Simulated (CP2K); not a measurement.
**GFN2-xTB run of CH6OSiZn (SMILES [CH3][Zn][SiH2]O)**

Aim: the vertical ionisation energy of CH6OSiZn at GFN2-xTB, from 2 runs. 

The results are computed with CP2K 2026.2.

4 further runs of the same task are left out: 1 that didn't finish, 3 set aside as unsound or not needed.

**1. The system as given**

CH6OSiZn: 10 atoms, total charge 0, spin state singlet. SMILES: `[CH3][Zn][SiH2]O`. Geometry: a rough force-field guess. This is one conformer, not always the lowest.

Bond lengths: C1–Zn2 1.714 Å, Zn2–Si3 2.032 Å, Si3–O4 1.803 Å, C1–H5 1.119 Å, C1–H6 1.132 Å, C1–H7 1.136 Å, Si3–H8 1.431 Å, Si3–H9 1.533 Å, O4–H10 0.959 Å. Some angles: C1–Zn2–Si3 100.0°, Zn2–Si3–O4 117.5°, Zn2–C1–H5 114.0°, Zn2–C1–H6 136.0°, Zn2–C1–H7 71.7°, Zn2–Si3–H8 106.6°, Zn2–Si3–H9 108.8°, O4–Si3–H8 108.2°, O4–Si3–H9 106.6°, Si3–O4–H10 101.0°.

**2. The energy at GFN2-xTB**

Contents of mol.inp:

```
&GLOBAL
  PROJECT mol
  RUN_TYPE ENERGY
  PRINT_LEVEL MEDIUM
&END GLOBAL

&FORCE_EVAL
  METHOD QS
  &DFT
    # Quickstep
    &QS
      METHOD XTB
      EPS_DEFAULT 1.0E-10
      &XTB
        GFN_TYPE TBLITE
        &TBLITE
          METHOD GFN2
        &END TBLITE
        CHECK_ATOMIC_CHARGES F
      &END XTB
    &END QS
    &POISSON
      PERIODIC NONE
      POISSON_SOLVER ANALYTIC
    &END POISSON
    # self-consistent field
    &SCF
      SCF_GUESS ATOMIC
      EPS_SCF 1.0E-06
      MAX_SCF 150
      ADDED_MOS 2
      &DIAGONALIZATION
        ALGORITHM STANDARD
      &END DIAGONALIZATION
      &MIXING
        METHOD DIRECT_P_MIXING
        ALPHA 0.4
      &END MIXING
      &SMEAR ON
        METHOD FERMI_DIRAC
        ELECTRONIC_TEMPERATURE [K] 300
      &END SMEAR
    &END SCF
    # extra output
    &PRINT
      &MOMENTS
        PERIODIC F
        REFERENCE COM
        MAX_MOMENT 1
      &END MOMENTS
      &MO ON
        ENERGIES T
        OCCUPATION_NUMBERS T
        NDIGITS 6
        &EACH
          QS_SCF 0
        &END EACH
        ADD_LAST NUMERIC
      &END MO
      &HIRSHFELD OFF
      &END HIRSHFELD
    &END PRINT
  &END DFT
  # structure
  &SUBSYS
    &CELL
      ABC 11.7 12.7 11.3
      PERIODIC NONE
    &END CELL
    &COORD
      SCALED T
      C    0.43782479   0.62151181   0.43835841
      Zn   0.37599573   0.49930709   0.44476549
      Si   0.50249145   0.41783465   0.52720796
      O    0.63816667   0.40796850   0.45228761
      H    0.48179915   0.63861417   0.35254425
      H    0.45808974   0.68640157   0.50380088
      H    0.34288462   0.63047244   0.41996018
      H    0.45987607   0.31359843   0.54619027
      H    0.52631197   0.46927559   0.64745575
      H    0.65711538   0.48090551   0.44250885
    &END COORD
  &END SUBSYS
&END FORCE_EVAL
```

Run with:

```bash
$ OMP_NUM_THREADS=1 cp2k.psmp -i mol.inp -o mol.out
```

Log:

```text
CP2K| version string:                                       CP2K version 2026.2
 CP2K| Input file name                                                   mol.inp

 GLOBAL| Basis set file name                                           BASIS_SET
 GLOBAL| Potential file name                                           POTENTIAL
 GLOBAL| Coordinate file name                                      __STD_INPUT__
 GLOBAL| Method name                                                        CP2K
 GLOBAL| Project name                                                        mol
 GLOBAL| Run type                                                         ENERGY
 GLOBAL| FFT library                                                       FFTW3
 GLOBAL| Diagonalization library                                       ScaLAPACK
 GLOBAL| Global print level                                               MEDIUM
 GLOBAL| Total number of message passing processes                             1
 GLOBAL| Number of threads for this process                                    1
 GLOBAL| CPU model name                                                  UNKNOWN

 CELL| Volume [angstrom^3]:                                          1679.067000
 CELL| Vector a [angstrom]:      11.700     0.000     0.000   |a| =    11.700000
 CELL| Vector b [angstrom]:       0.000    12.700     0.000   |b| =    12.700000
 CELL| Vector c [angstrom]:       0.000     0.000    11.300   |c| =    11.300000
 CELL| Angle (b,c), alpha [degree]:                                    90.000000
 CELL| Angle (a,c), beta  [degree]:                                    90.000000
 CELL| Angle (a,b), gamma [degree]:                                    90.000000
 CELL| Numerically orthorhombic:                                             YES
 CELL| Periodicity                                                          NONE

 GENERATE|  Preliminary Number of Bonds generated:                             0
 GENERATE|  Achieved consistency in connectivity generation.

                  #####   #####        #     #   #     #       #
                 #     # #     #      #    ##### #     #   # #####  ####
                 #     # #           #       #   ###   #       #   #    #
                 #     #  #####     #        #   #  #  #   #   #   ######
                 #   # #       #   #         #   #   # #   #   #   #
                 #    #  #     #  #          #   #  #  # # #   #    #   #
                  #### #  #####  #           #   ###   ##  #   #     ###

                                   GFN2-xTB
                                 Version 0.0

 xTB| Parameter file                                             xTB1_parameters
 xTB| Basis expansion STO-NG                                                   6
 xTB| Basis expansion STO-NG for Hydrogen                                      4
 xTB| Repulsive pair potential accuracy                               0.1000E-09
 xTB| Repulsive enhancement factor                                      0.000000
 xTB| Halogen interaction potential                                            T
 xTB| Halogen interaction potential cutoff radius                         20.000
 xTB| Nonbonded interactions                                                   F
 xTB| vdW potential type:                                              DFTD3(BJ)
 xTB| D3 Dispersion: Parameter                                         dftd3.dat
 xTB| Huckel constants ks kp kd                        1.850     2.250     2.000
 xTB| Huckel constants ksp k2sh                                  2.080     2.850
 xTB| Mataga-Nishimoto exponent                                            2.000
 xTB| Repulsion potential exponent                                         1.500
 xTB| Coordination number scaling kcn(s) kcn(p) kc     0.006    -0.003    -0.005
 xTB| Electronegativity scaling                                           -0.007
 xTB| Halogen potential scaling kxr kx2                          1.300     0.440
 xTB| SCC mixer:                                                       AUTO
 xTB| tblite accuracy:                                                 1.000E+00
 xTB| tblite SCC mixer damping:                                            0.400
 xTB| tblite SCC mixer iterations:                                           250
 xTB| tblite SCC mixer memory:                                               250
 xTB| tblite SCC mixer solver:                                         GVD
 xTB| tblite SCC mixer omega0:                                         1.000E-02
 xTB| tblite SCC mixer min weight:                                     1.000E+00
 xTB| tblite SCC mixer max weight:                                     1.000E+05
 xTB| tblite SCC mixer weight factor:                                  1.000E-02

 ATOMIC KIND INFORMATION

  1. Atomic kind: C                                     Number of atoms:       1

     Orbital Basis Set                                                 C _STO-4G

       Number of orbital shell sets:                                           2
       Number of orbital shells:                                               2
       Number of primitive Cartesian functions:                                8
       Number of Cartesian basis functions:                                    4
       Number of spherical basis functions:                                    4
       Norm type:                                                              3

     AE Potential information for                                         Carbon
       Gaussian exponent of the core charge distribution:               3.373250
       Electronic configuration (s p d ...):                       2   2   0   0

[... 117 lines left out ...]
 POISSON| Solver                                                        ANALYTIC
 POISSON| Periodicity                                                       NONE

 Extrapolation method: initial_guess

 Number of electrons:                                                         22
 Number of occupied orbitals:                                                 11
 Number of molecular orbitals:                                                27

 Number of orbital functions:                                                 27
 Number of independent orbital functions:                                     27

 SCF WAVEFUNCTION OPTIMIZATION

  Step     Update method      Time    Convergence         Total energy    Change
  ------------------------------------------------------------------------------
     1 TBLite/Diag 0.40E+00    0.0     2.19914584        -6.2267318880 -6.23E+00
     2 TBLite/Diag 0.40E+00    0.0     2.49667297       -10.1248259440 -3.90E+00
     3 TBLite/Diag 0.40E+00    0.0     1.09330130       -11.1864028147 -1.06E+00
     4 TBLite/Diag 0.40E+00    0.0     0.25670085       -11.2843196710 -9.79E-02
     5 TBLite/Diag 0.40E+00    0.0     0.19595458       -11.2970907416 -1.28E-02
     6 TBLite/Diag 0.40E+00    0.0     0.02652639       -11.3201081710 -2.30E-02
     7 TBLite/Diag 0.40E+00    0.0     0.08873903       -11.3826549270 -6.25E-02
     8 TBLite/Diag 0.40E+00    0.0     0.01383999       -11.3836204380 -9.66E-04
     9 TBLite/Diag 0.40E+00    0.0     0.02800116       -11.3905234357 -6.90E-03
    10 TBLite/Diag 0.40E+00    0.0     0.01163844       -11.3917182948 -1.19E-03
    11 TBLite/Diag 0.40E+00    0.0     0.01335209       -11.3922249116 -5.07E-04
    12 TBLite/Diag 0.40E+00    0.0     0.00415196       -11.3922276880 -2.78E-06
    13 TBLite/Diag 0.40E+00    0.0     0.00377652       -11.3922643018 -3.66E-05
    14 TBLite/Diag 0.40E+00    0.0     0.00278803       -11.3922699054 -5.60E-06
    15 TBLite/Diag 0.40E+00    0.0     0.00059374       -11.3922701871 -2.82E-07
    16 TBLite/Diag 0.40E+00    0.0     0.00010979       -11.3922702025 -1.54E-08
    17 TBLite/Diag 0.40E+00    0.0     0.00005891       -11.3922702102 -7.74E-09
    18 TBLite/Diag 0.40E+00    0.0     0.00002528       -11.3922702112 -9.20E-10
    19 TBLite/Diag 0.40E+00    0.0     0.00001070       -11.3922702113 -1.74E-10
    20 TBLite/Diag 0.40E+00    0.0     0.00000183       -11.3922702113 -6.05E-12
    21 TBLite/Diag 0.40E+00    0.0     0.00000145       -11.3922702113 -1.54E-12
    22 TBLite/Diag 0.40E+00    0.0     0.00000051       -11.3922702113 -2.74E-13

  *** SCF run converged in    22 steps ***

  Core Hamiltonian energy:                                    -11.60795129973731
  Repulsive potential energy:                                   0.13485453726354
  Electrostatic energy:                                         0.08636569925054
  Self-consistent dispersion energy:                           -0.00554406234526
  Non-self consistent dispersion energy:                        0.00000491423119
  Correction for halogen bonding:                               0.00000000000000
  Electronic entropic energy:                                  -0.00000000000000
  Fermi energy:                                                -0.24571514803320

  Total energy:                                               -11.39227021133730
  Total energy (extrapolated to T->0):                        -11.39227021133730

 MULLIKEN POPULATION ANALYSIS

  # Atom   Element   Kind        Atomic population                    Net charge
       1     C          1                 4.316568                     -0.316568
       2     Zn         2                 1.819895                      0.180105
       3     Si         3                 3.548362                      0.451638
[... 6 lines of this table left out ...]
      10     H          5                 0.703226                      0.296774
 # Total charge                          22.000000                     -0.000000

 TB_DIPOLE| Dipole type                                             non-periodic
 TB_DIPOLE| Ref. Point [Bohr]       9.90225648      11.59608622       9.93362953
 TB_DIPOLE| Moment [a.u.]          -0.63032798      -0.40851800       0.28617591
 TB_DIPOLE| Moment [Debye]         -1.60213376      -1.03834908       0.72738654
 TB_DIPOLE| Derivative [a.u.]       0.00000000       0.00000000       0.00000000

 MO| EIGENVALUES AND OCCUPATION NUMBERS
 MO|
 MO|  Index      Eigenvalue [a.u.]        Eigenvalue [eV]             Occupation
 MO|      1              -0.740794             -20.158016               2.000000
 MO|      2              -0.638715             -17.380307               2.000000
 MO|      3              -0.555420             -15.113760               2.000000
[... 23 lines of this table left out ...]
 MO|     27               1.399891              38.092963               0.000000
 MO| Sum:                                                              22.000000
 MO| E(Fermi):           -0.245715 a.u.         -6.686249 eV
 MO| Band gap:            0.081646 a.u.          2.221699 eV

 ENERGY| Total FORCE_EVAL ( QS ) energy [hartree]            -11.392270211337303

 MEMORY| Estimated peak process memory [MiB]                                 139

 -------------------------------------------------------------------------------
 ----                             MULTIGRID INFO                            ----
 -------------------------------------------------------------------------------
 total grid count     :          1482              cutoff [a.u.]            1.00

 -------------------------------------------------------------------------------
 -                                                                             -
 -                                T I M I N G                                  -
 -                                                                             -
 -------------------------------------------------------------------------------
 SUBROUTINE                       CALLS  ASD         SELF TIME        TOTAL TIME
                                MAXIMUM       AVERAGE  MAXIMUM  AVERAGE  MAXIMUM
 CP2K                                 1  1.0    0.004    0.004    0.079    0.079
 qs_energies                          1  2.0    0.000    0.000    0.068    0.068
 scf_env_do_scf                       1  3.0    0.000    0.000    0.063    0.063
 scf_env_do_scf_inner_loop           22  4.0    0.008    0.008    0.062    0.062
 qs_scf_new_mos                      22  5.0    0.000    0.000    0.038    0.038
 calculate_dm_sparse                 23  6.0    0.000    0.000    0.021    0.021
 cp_dbcsr_plus_fm_fm_t               23  7.0    0.000    0.000    0.020    0.020
 dbcsr_multiply_generic              23  8.0    0.001    0.001    0.015    0.015
 qs_ks_update_qs_env                 22  5.0    0.000    0.000    0.012    0.012
 rebuild_ks_matrix                   22  6.0    0.000    0.000    0.011    0.011
 build_tblite_ks_matrix              22  7.0    0.010    0.010    0.011    0.011
 copy_dbcsr_to_fm                    45  6.4    0.001    0.001    0.009    0.009
 make_m2s                            46  9.0    0.000    0.000    0.007    0.007
 dbcsr_complete_redistribute         91  8.2    0.004    0.004    0.007    0.007
 qs_diis_b_step                      21  6.0    0.000    0.000    0.007    0.007
 -------------------------------------------------------------------------------

 -------------------------------------------------------------------------------
```

Wall time 0.5 s (1 thread of Arm Neoverse N1, shared host); peak memory 0.14 GiB.

(Part 1 of 2 ends here.)
